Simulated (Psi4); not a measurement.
# BHLYP/cc-pVDZ run of AlNH3OF (SMILES [NH2][Al]([OH])[F]), part 2 of 2

Psi4 1.11. The steps go on from the part before.

## (3) The doublet cation at the same level

File job.in:

```
memory 2200 mb

molecule {
  1 2
  N     -1.07676595     1.75139817    -1.00306663
  Al    -0.25190049    -1.19052746     0.28686043
  O      2.58590123    -1.89766297     1.54768570
  F     -2.39163738    -3.44326997     0.27684488
  H     -2.78394453     2.13576847    -1.74818564
  H      0.05593589     3.27357257    -1.10870232
  H      3.97825144    -0.75778018     1.66201413
  units au
  symmetry c1
  no_reorient
  no_com
}

set basis cc-pVDZ
set reference uks
set puream true
set e_convergence 1e-09
set d_convergence 1e-08
set scf_type pk
set dft_radial_points 99
set dft_spherical_points 590
set maxiter 100

E, wfn = gradient('bhhlyp', return_wfn=True)
oeprop(wfn, 'MAYER_INDICES', 'MULLIKEN_CHARGES', 'LOWDIN_CHARGES')
```

Started as:

```sh
$ psi4 job.in job.out -n 1
```

job.out:

```text
Psi4 1.11 release

gradient() will perform analytic gradient computation.

   => Loading Basis Set <=

    Name: CC-PVDZ
    Role: ORBITAL
    Keyword: BASIS

         ---------------------------------------------------------
                                   SCF
                              UKS Reference
                        1 Threads,   2098 MiB Core
         ---------------------------------------------------------

  ==> Geometry <==

    Molecular point group: c1
    Full point group: C1

    Geometry (in Bohr), charge = 1, multiplicity = 2:

       Center              X                  Y                   Z               Mass
    ------------   -----------------  -----------------  -----------------  -----------------
         N           -1.076765950000     1.751398170000    -1.003066630000    14.003074004430
         AL          -0.251900490000    -1.190527460000     0.286860430000    26.981538530000
         O            2.585901230000    -1.897662970000     1.547685700000    15.994914619570
         F           -2.391637380000    -3.443269970000     0.276844880000    18.998403162730
         H           -2.783944530000     2.135768470000    -1.748185640000     1.007825032230
         H            0.055935890000     3.273572570000    -1.108702320000     1.007825032230
         H            3.978251440000    -0.757780180000     1.662014130000     1.007825032230

  Running in c1 symmetry.

  Rotational constants: A =      0.21305  B =      0.14402  C =      0.08594 [cm^-1]
  Rotational constants: A =   6386.95067  B =   4317.60952  C =   2576.31585 [MHz]
  Nuclear repulsion =  160.681135616105109

  Charge       = 1
  Multiplicity = 2
  Electrons    = 39
  Nalpha       = 20
  Nbeta        = 19

  ==> Algorithm <==

  SCF Algorithm Type is PK.
  DIIS enabled.
  MOM disabled.
  Fractional occupation disabled.
  Guess Type is SAD.
  Energy threshold   = 1.00e-09
  Density threshold  = 1.00e-08
  Integral threshold = 1.00e-12

  ==> Primary Basis <==

  Basis Set: CC-PVDZ
    Blend: CC-PVDZ
    Number of shells: 35
    Number of basis functions: 75
    Number of Cartesian functions: 79
    Spherical Harmonics?: true
    Max angular momentum: 2

  ==> DFT Potential <==

   => LibXC <=

    Version 7.1.2

   => Composite Functional: BHANDHLYP <=

    BHandHLYP Hyb-GGA Exchange-Correlation Functional

    Defined through Gaussian implementation.

    Deriv               =              1
    GGA                 =           TRUE
    Meta                =          FALSE

    Exchange Hybrid     =           TRUE
    MP2 Hybrid          =          FALSE

   => Exchange Functionals <=

    0.5000         Becke 88

   => Exact (HF) Exchange <=

    0.5000               HF

   => Correlation Functionals <=

    1.0000   Lee, Yang & Parr

   => LibXC Density Thresholds  <==

    XC_HYB_GGA_XC_BHANDHLYP:  1.00E-15

   => Molecular Quadrature <=

    Radial Scheme          =       TREUTLER
    Pruning Scheme         =           NONE
    Nuclear Scheme         =       TREUTLER

    Blocking Scheme        =         OCTREE
    BS radius alpha        =              1
    Pruning alpha          =              1
    Radial Points          =             99
    Spherical Points       =            590
    Total Points           =         391248
    Total Blocks           =           2826
    Max Points             =            256
    Max Functions          =             75
    Weights Tolerance      =       1.00E-15

  ==> Integral Setup <==

  Using in-core PK algorithm.
   Calculation information:
      Number of atoms:                   7
      Number of AO shells:              35
      Number of primitives:            131
      Number of atomic orbitals:        79
      Number of basis functions:        75

      Integral cutoff                 1.00e-12
      Number of threads:                 1

  Performing in-core PK
  Using 8125350 doubles for integral storage.
  We computed 188762 shell quartets total.
  Whereas there are 198765 unique shell quartets.

  ==> DiskJK: Disk-Based J/K Matrices <==

    J tasked:                  Yes
    K tasked:                  Yes
    wK tasked:                  No
    Memory [MiB]:              910
    Schwarz Cutoff:          1E-12

  Cached 100.0% of DFT collocation blocks in 0.648 [GiB].

  Minimum eigenvalue in the overlap matrix is 1.5518661290E-02.
  Reciprocal condition number of the overlap matrix is 3.4325959945E-03.
    Using symmetric orthogonalization.

  ==> Pre-Iterations <==

  SCF Guess: Superposition of Atomic Densities via on-the-fly atomic UHF (no occupation information).

   -------------------------
    Irrep   Nso     Nmo
   -------------------------
     A         75      75
   -------------------------
    Total      75      75
   -------------------------

  ==> Iterations <==

                        Total Energy        Delta E     RMS |[F,P]|

   @UKS iter SAD:  -473.01224270184588   -4.73012e+02   0.00000e+00
   @UKS iter   1:  -473.51330679308722   -5.01064e-01   1.01670e-02 ADIIS/DIIS
   @UKS iter   2:  -473.06975688094280    4.43550e-01   1.65842e-02 ADIIS/DIIS
   @UKS iter   3:  -473.71752566535048   -6.47769e-01   3.34883e-03 ADIIS/DIIS
   @UKS iter   4:  -473.74490575878798   -2.73801e-02   6.30174e-04 ADIIS/DIIS
   @UKS iter   5:  -473.74590724615121   -1.00149e-03   3.61022e-04 ADIIS/DIIS
   @UKS iter   6:  -473.74627443562730   -3.67189e-04   9.22680e-05 DIIS
   @UKS iter   7:  -473.74638281141131   -1.08376e-04   5.27926e-05 DIIS
   @UKS iter   8:  -473.74642147480751   -3.86634e-05   3.01855e-05 DIIS
   @UKS iter   9:  -473.74643434017929   -1.28654e-05   9.38901e-06 DIIS
   @UKS iter  10:  -473.74643556024023   -1.22006e-06   2.07580e-06 DIIS
   @UKS iter  11:  -473.74643560936937   -4.91291e-08   4.53560e-07 DIIS
   @UKS iter  12:  -473.74643561141170   -2.04233e-09   1.48114e-07 DIIS
   @UKS iter  13:  -473.74643561166147   -2.49770e-10   4.04980e-08 DIIS
   @UKS iter  14:  -473.74643561168068   -1.92131e-11   1.04279e-08 DIIS
   @UKS iter  15:  -473.74643561168159   -9.09495e-13   4.71148e-09 DIIS
  Energy and wave function converged.

  ==> Post-Iterations <==

   Electrons on quadrature grid:
      Nalpha   =   20.0000002156 ; deviation = 2.156e-07
      Nbeta    =   19.0000001949 ; deviation = 1.949e-07
      Ntotal   =   39.0000004105 ; deviation = 4.105e-07

   @Spin Contamination Metric:   4.594365012E-03
   @S^2 Expected:                7.500000000E-01
   @S^2 Observed:                7.545943650E-01
   @S   Expected:                5.000000000E-01
   @S   Observed:                5.000000000E-01

    Orbital Energies [Eh]
    ---------------------

    Alpha Occupied:

       1A    -57.273449     2A    -25.469305     3A    -19.883736
       4A    -15.205087     5A     -4.717074     6A     -3.181888
       7A     -3.180873     8A     -3.178833     9A     -1.491011
      10A     -1.360009    11A     -1.312479    12A     -0.925939
      13A     -0.876616    14A     -0.781313    15A     -0.779435
      16A     -0.713496    17A     -0.676957    18A     -0.672250
      19A     -0.616531    20A     -0.598619

    Alpha Virtual:

      21A     -0.208101    22A     -0.158840    23A     -0.122654
      24A     -0.102826    25A     -0.096798    26A     -0.023055
      27A      0.004653    28A      0.054490    29A      0.086056
      30A      0.133433    31A      0.158697    32A      0.171103
      33A      0.186477    34A      0.282403    35A      0.340714
      36A      0.390611    37A      0.452673    38A      0.504914
      39A      0.553680    40A      0.587481    41A      0.679867
      42A      0.795026    43A      0.877870    44A      0.935759
      45A      0.942915    46A      1.039681    47A      1.134814
      48A      1.210808    49A      1.224615    50A      1.264871
      51A      1.309467    52A      1.318462    53A      1.394744
      54A      1.465706    55A      1.558539    56A      1.767573
      57A      1.788248    58A      1.843445    59A      1.882999
      60A      1.961158    61A      2.078312    62A      2.170518
      63A      2.290340    64A      2.536584    65A      2.575855
      66A      2.679038    67A      2.706649    68A      2.859306
      69A      2.917668    70A      3.561194    71A      3.575703
      72A      3.581066    73A      3.596783    74A      3.654320
      75A      3.669674

    Beta Occupied:

       1A    -57.273622     2A    -25.469169     3A    -19.882486
       4A    -15.182147     5A     -4.717346     6A     -3.182033
       7A     -3.181293     8A     -3.178983     9A     -1.490586
      10A     -1.310248    11A     -1.283754    12A     -0.908758
      13A     -0.855533    14A     -0.779170    15A     -0.712845
      16A     -0.676432    17A     -0.671875    18A     -0.615088
      19A     -0.588880

    Beta Virtual:

      20A     -0.418427    21A     -0.201807    22A     -0.138266
      23A     -0.117632    24A     -0.103539    25A     -0.092473
      26A     -0.021432    27A      0.006035    28A      0.056235
      29A      0.088518    30A      0.134090    31A      0.162314
      32A      0.173576    33A      0.198820    34A      0.286368
      35A      0.343671    36A      0.392182    37A      0.463950
      38A      0.557544    39A      0.590712    40A      0.595637
      41A      0.688971    42A      0.798870    43A      0.900908
      44A      0.946034    45A      0.967643    46A      1.048932
      47A      1.135280    48A      1.219001    49A      1.239668
      50A      1.265128    51A      1.314648    52A      1.318130
      53A      1.396545    54A      1.465974    55A      1.568300
      56A      1.776871    57A      1.825621    58A      1.892855
      59A      1.897151    60A      2.013888    61A      2.079031
      62A      2.182203    63A      2.290763    64A      2.554611
      65A      2.579306    66A      2.683065    67A      2.714354
      68A      2.862487    69A      2.918164    70A      3.561687
      71A      3.576143    72A      3.581780    73A      3.597507
      74A      3.654447    75A      3.669903

    Final Occupation by Irrep:
              A
    DOCC [    19 ]
    SOCC [     1 ]
    NA   [    20 ]
    NB   [    19 ]

  @UKS Final Energy:  -473.74643561168159

   => Energetics <=

    Nuclear Repulsion Energy =            160.6811356161051094
    One-Electron Energy =                -967.0971902772805606
    Two-Electron Energy =                 356.2040040270697432
    DFT Exchange-Correlation Energy =     -23.5343849775759502
    Empirical Dispersion Energy =           0.0000000000000000
    VV10 Nonlocal Energy =                  0.0000000000000000
    Total Energy =                       -473.7464356116815907

  UHF NO Occupations:
  HONO-2 :   18  A 1.9994655
  HONO-1 :   19  A 1.9987670
  HONO-0 :   20  A 1.0000000
  LUNO+0 :   21  A 0.0012330
  LUNO+1 :   22  A 0.0005345
  LUNO+2 :   23  A 0.0003024
  LUNO+3 :   24  A 0.0002201

Computation Completed

Properties will be evaluated at   0.000000,   0.000000,   0.000000 [a0]

Properties computed using the SCF density matrix

 Multipole Moments:

 ------------------------------------------------------------------------------------
     Multipole            Electronic (a.u.)      Nuclear  (a.u.)        Total (a.u.)
 ------------------------------------------------------------------------------------

 L = 1.  Multiply by 2.5417464519 to convert [e a0] to [Debye]
 Dipole X            :         10.1529458          -10.3993518           -0.2464060
 Dipole Y            :         47.1273119          -44.7362424            2.3910694
 Dipole Z            :        -11.3070136           10.3859349           -0.9210787
 Magnitude           :                                                    2.5741629

 ------------------------------------------------------------------------------------

	total time  =         40 seconds =       0.67 minutes

         ------------------------------------------------------------
                                   SCF GRAD
         ------------------------------------------------------------

  ==> Geometry <==

    Molecular point group: c1
    Full point group: C1

    Geometry (in Bohr), charge = 1, multiplicity = 2:

       Center              X                  Y                   Z               Mass
    ------------   -----------------  -----------------  -----------------  -----------------
         N           -1.076765950000     1.751398170000    -1.003066630000    14.003074004430
         AL          -0.251900490000    -1.190527460000     0.286860430000    26.981538530000
         O            2.585901230000    -1.897662970000     1.547685700000    15.994914619570
         F           -2.391637380000    -3.443269970000     0.276844880000    18.998403162730
         H           -2.783944530000     2.135768470000    -1.748185640000     1.007825032230
         H            0.055935890000     3.273572570000    -1.108702320000     1.007825032230
         H            3.978251440000    -0.757780180000     1.662014130000     1.007825032230

  Nuclear repulsion =  160.681135616105109

  ==> Basis Set <==

  Basis Set: CC-PVDZ
    Blend: CC-PVDZ
    Number of shells: 35
    Number of basis functions: 75
    Number of Cartesian functions: 79
    Spherical Harmonics?: true
    Max angular momentum: 2

  ==> DirectJKGrad: Integral-Direct SCF Gradients <==

    Gradient:                    1
    J tasked:                  Yes
    K tasked:                  Yes
    wK tasked:                  No
    Integrals threads:           1
    Schwarz Cutoff:          1E-12

  ==> DFT Potential <==

   => LibXC <=

    Version 7.1.2

   => Composite Functional: BHANDHLYP <=

    BHandHLYP Hyb-GGA Exchange-Correlation Functional

    Defined through Gaussian implementation.

    Deriv               =              1
    GGA                 =           TRUE
    Meta                =          FALSE

    Exchange Hybrid     =           TRUE
    MP2 Hybrid          =          FALSE

   => Exchange Functionals <=

    0.5000         Becke 88

   => Exact (HF) Exchange <=

    0.5000               HF

   => Correlation Functionals <=

    1.0000   Lee, Yang & Parr

   => LibXC Density Thresholds  <==

    XC_HYB_GGA_XC_BHANDHLYP:  1.00E-15

   => Molecular Quadrature <=

    Radial Scheme          =       TREUTLER
    Pruning Scheme         =           NONE
    Nuclear Scheme         =       TREUTLER

    Blocking Scheme        =         OCTREE
    BS radius alpha        =              1
    Pruning alpha          =              1
    Radial Points          =             99
    Spherical Points       =            590
    Total Points           =         391248
    Total Blocks           =           2826
    Max Points             =            256
    Max Functions          =             75
    Weights Tolerance      =       1.00E-15

  -Total Gradient:
     Atom            X                  Y                   Z
    ------   -----------------  -----------------  -----------------
       1        0.014425925770    -0.046613788523     0.020936694881
       2       -0.030910295924     0.088625773140    -0.041054355921
       3        0.005111079176    -0.017238934296     0.007678671618
       4        0.010538460076    -0.006499477852     0.005986962398
       5        0.017250540524    -0.005385882184     0.008030680217
       6       -0.010063008281    -0.015867893880     0.001725110805
       7       -0.006371770526     0.002966894762    -0.003306102361

	total time  =         18 seconds =       0.30 minutes

Properties will be evaluated at   0.000000,   0.000000,   0.000000 [a0]
OEProp: No title given, name of density matrix used for the following properties is 'SCF alpha density'
  Mulliken Charges: (a.u.)
   Center  Symbol    Alpha    Beta     Spin     Total
       1     N     3.99563  2.94771  1.04792  0.05666
       2    AL     5.96534  5.99050 -0.02516  1.04417
       3     O     4.20282  4.16479  0.03803 -0.36761
       4     F     4.68721  4.68360  0.00362 -0.37081
       5     H     0.37230  0.40397 -0.03167  0.22373
       6     H     0.37719  0.40873 -0.03154  0.21408
       7     H     0.39951  0.40069 -0.00119  0.19980

   Total alpha = 20.00000, Total beta = 19.00000, Total charge =  1.00000

  Lowdin Charges: (a.u.)
   Center  Symbol    Alpha    Beta     Spin     Total
       1     N     3.77270  2.85476  0.91795  0.37254
       2    AL     6.29353  6.26149  0.03204  0.44498
       3     O     4.04831  4.01430  0.03401 -0.06262
       4     F     4.56218  4.55882  0.00337 -0.12100
       5     H     0.43306  0.42684  0.00621  0.14010
       6     H     0.43540  0.42909  0.00631  0.13551
       7     H     0.45481  0.45470  0.00011  0.09049

  Total alpha = 20.00000, Total beta = 19.00000, Total charge =  1.00000

  Mayer Bond Indices:

  Total Bond Index:
  Irrep: 1 Size: 7 x 7

                 1                   2                   3                   4                   5

    1     0.00000000000000     0.76567054221796     0.03016063666186     0.00525023819789     0.93440415307120
    2     0.76567054221796     0.00000000000000     1.30394808816545     1.10452417368711     0.01836842502562
    3     0.03016063666186     1.30394808816545     0.00000000000000     0.01136552904815     0.00090202892397
    4     0.00525023819789     1.10452417368711     0.01136552904815     0.00000000000000     0.00146082467376
    5     0.93440415307120     0.01836842502562     0.00090202892397     0.00146082467376     0.00000000000000
    6     0.94172945438676     0.01792498680547     0.00082034220467     0.00044226732677     0.01098880895824
    7     0.00114786691458     0.04727266243163     0.96041540790004    -0.00008798804603     0.00011139480266

                 6                   7

    1     0.94172945438676     0.00114786691458
    2     0.01792498680547     0.04727266243163
    3     0.00082034220467     0.96041540790004
    4     0.00044226732677    -0.00008798804603
    5     0.01098880895824     0.00011139480266
    6     0.00000000000000     0.00012423811928
    7     0.00012423811928     0.00000000000000

  Alpha Contribution:
  Irrep: 1 Size: 7 x 7

                 1                   2                   3                   4                   5

    1     0.00000000000000     0.39393851987345     0.00380823274351     0.00166619202452     0.46475748778087
    2     0.39393851987345     0.00000000000000     0.63626913269473     0.55078425030579     0.00896432373673
    3     0.00380823274351     0.63626913269473     0.00000000000000     0.00493547428745     0.00040733721340
    4     0.00166619202452     0.55078425030579     0.00493547428745     0.00000000000000     0.00078135828276
    5     0.46475748778087     0.00896432373673     0.00040733721340     0.00078135828276     0.00000000000000
    6     0.46892709055484     0.00893344654776     0.00035336008136     0.00021737041137     0.00537265315776
    7     0.00047514528363     0.02340183406691     0.48046513556411    -0.00006210442407     0.00005369413175

                 6                   7

    1     0.46892709055484     0.00047514528363
    2     0.00893344654776     0.02340183406691
    3     0.00035336008136     0.48046513556411
    4     0.00021737041137    -0.00006210442407
    5     0.00537265315776     0.00005369413175
    6     0.00000000000000     0.00005588292858
    7     0.00005588292858     0.00000000000000

  Beta Contribution:
  Irrep: 1 Size: 7 x 7

                 1                   2                   3                   4                   5

    1     0.00000000000000     0.37173202234451     0.02635240391835     0.00358404617337     0.46964666529033
    2     0.37173202234451     0.00000000000000     0.66767895547072     0.55373992338132     0.00940410128889
    3     0.02635240391835     0.66767895547072     0.00000000000000     0.00643005476070     0.00049469171058
    4     0.00358404617337     0.55373992338132     0.00643005476070     0.00000000000000     0.00067946639100
    5     0.46964666529033     0.00940410128889     0.00049469171058     0.00067946639100     0.00000000000000
    6     0.47280236383192     0.00899154025770     0.00046698212331     0.00022489691540     0.00561615580047
    7     0.00067272163095     0.02387082836471     0.47995027233593    -0.00002588362196     0.00005770067091

                 6                   7

    1     0.47280236383192     0.00067272163095
    2     0.00899154025770     0.02387082836471
    3     0.00046698212331     0.47995027233593
    4     0.00022489691540    -0.00002588362196
    5     0.00561615580047     0.00005770067091
    6     0.00000000000000     0.00006835519070
    7     0.00006835519070     0.00000000000000

  Atomic Valences:

 #  #
 Irrep: 1
      1:    2.678362891450246
      2:    3.257708878333235
      3:    2.307612032904136
      4:    1.122955044887649
      5:    0.966235635455443
      6:    0.972030097801180
      7:    1.008983582122155

    Psi4 run time: 0:00:58.63
```

Wall time 61 s (1 thread of AMD EPYC 7R43 (Zen 3), shared host); peak memory 1 GiB.

## (4) Summary of results

What follows sums up all 2 parts.

Level: BHLYP/cc-pVDZ.

```
                                          quantity          value
                     singlet AlNH3OF: total energy  -474.11567 Eh
                    singlet AlNH3OF: dipole moment         3.69 D
                      singlet AlNH3OF: HOMO energy       -8.87 eV
                      singlet AlNH3OF: LUMO energy        0.68 eV
                    singlet AlNH3OF: HOMO–LUMO gap        9.55 eV
         singlet AlNH3OF: largest force on an atom     0.963 eV/Å
                      doublet cation: total energy  -473.74644 Eh
doublet cation: HOMO energy (highest over α and β)      -16.02 eV
 doublet cation: LUMO energy (lowest over α and β)      -11.39 eV
                              doublet cation: ⟨S²⟩          0.755
          doublet cation: largest force on an atom     5.268 eV/Å
vertical ionisation energy (to the doublet cation)      10.047 eV
```

What this shows: Removing an electron at fixed nuclei costs 10.05 eV (969 kJ/mol). The largest force (singlet AlNH3OF) is 0.96 eV/Å: the shape isn't a stationary point for this species at this level. The negative HOMO energy of the first species, 8.87 eV, lies 1.17 eV below that difference. Mulliken charges (doublet cation) run from -0.37 on F4 to +1.04 on Al2.
